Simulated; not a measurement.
# AsPb3: the cost of one run

Method: DFT PBE, scalar-relativistic, plane waves, PAW.

## (1) The system as given

The structure is cubic, space group Pm-3m (No. 221). The conventional cell has a = 5.060 Å, b = 5.060 Å, c = 5.060 Å, α = 90.00°, β = 90.00°, γ = 90.00°. Around As (site symmetry m-3m) lie 6 Pb at 2.53 Å. Around Pb (site symmetry 4/mmm) lie 2 As at 2.53 Å.

Structure file:

```cif
data_structure
_symmetry_space_group_name_H-M 'Pm-3m'
_symmetry_Int_Tables_number 221
_cell_length_a 5.0600
_cell_length_b 5.0600
_cell_length_c 5.0600
_cell_angle_alpha 90.000
_cell_angle_beta 90.000
_cell_angle_gamma 90.000
_cell_volume 129.56
loop_
_atom_site_label
_atom_site_type_symbol
_atom_site_symmetry_multiplicity
_atom_site_Wyckoff_symbol
_atom_site_fract_x
_atom_site_fract_y
_atom_site_fract_z
_atom_site_occupancy
As1 As 1 a 0.00000 0.00000 0.00000 1
Pb1 Pb 3 d 0.50000 0.00000 0.00000 1
```

This is candidate A: ReO3 type (Pm-3m, No. 221).

(A quick probe on a coarse mesh, which set the mesh and smearing, is not shown.)

## (3) Coarse relaxation (candidate A)

The input, input.yaml:

```yaml
crystal:
  lattice:
    - [5.0600407657, 0.0, 0.0]
    - [0.0, 5.0600407657, 0.0]
    - [0.0, 0.0, 5.0600407657]
  atoms:
    - { symbol: As, position: [0.0, 0.0, 0.0] }
    - { symbol: Pb, position: [0.5, 0.0, 0.0] }
    - { symbol: Pb, position: [0.0, 0.5, 0.0] }
    - { symbol: Pb, position: [0.0, 0.0, 0.5] }
basis:
  ecutwfc: 420
kpoints:
  mp_grid: { grid: [4, 4, 4] }
hamiltonian:
  xc: pbe
scf:
  occupations: { method: gaussian, width: 0.1 }
  lower_state_search: "off"
output:
  forces: true
  stress: true
  eigenvalues: true
relax:
  adjacent_minimum: "off"
  f_tol: 0.04
  max_steps: 70
  cell: { stress_tol: 0.4 }
```

Started as:

```console
$ dft run input.yaml --threads 1 --pin off --max-ram 2560MiB --backend cpu --events-out ev --progress --plain --runs-dir out
```

What time and memory should one allow on 1 thread of Arm Neoverse V2, shared host?

About 22 s, with a peak of 0.41 GiB.
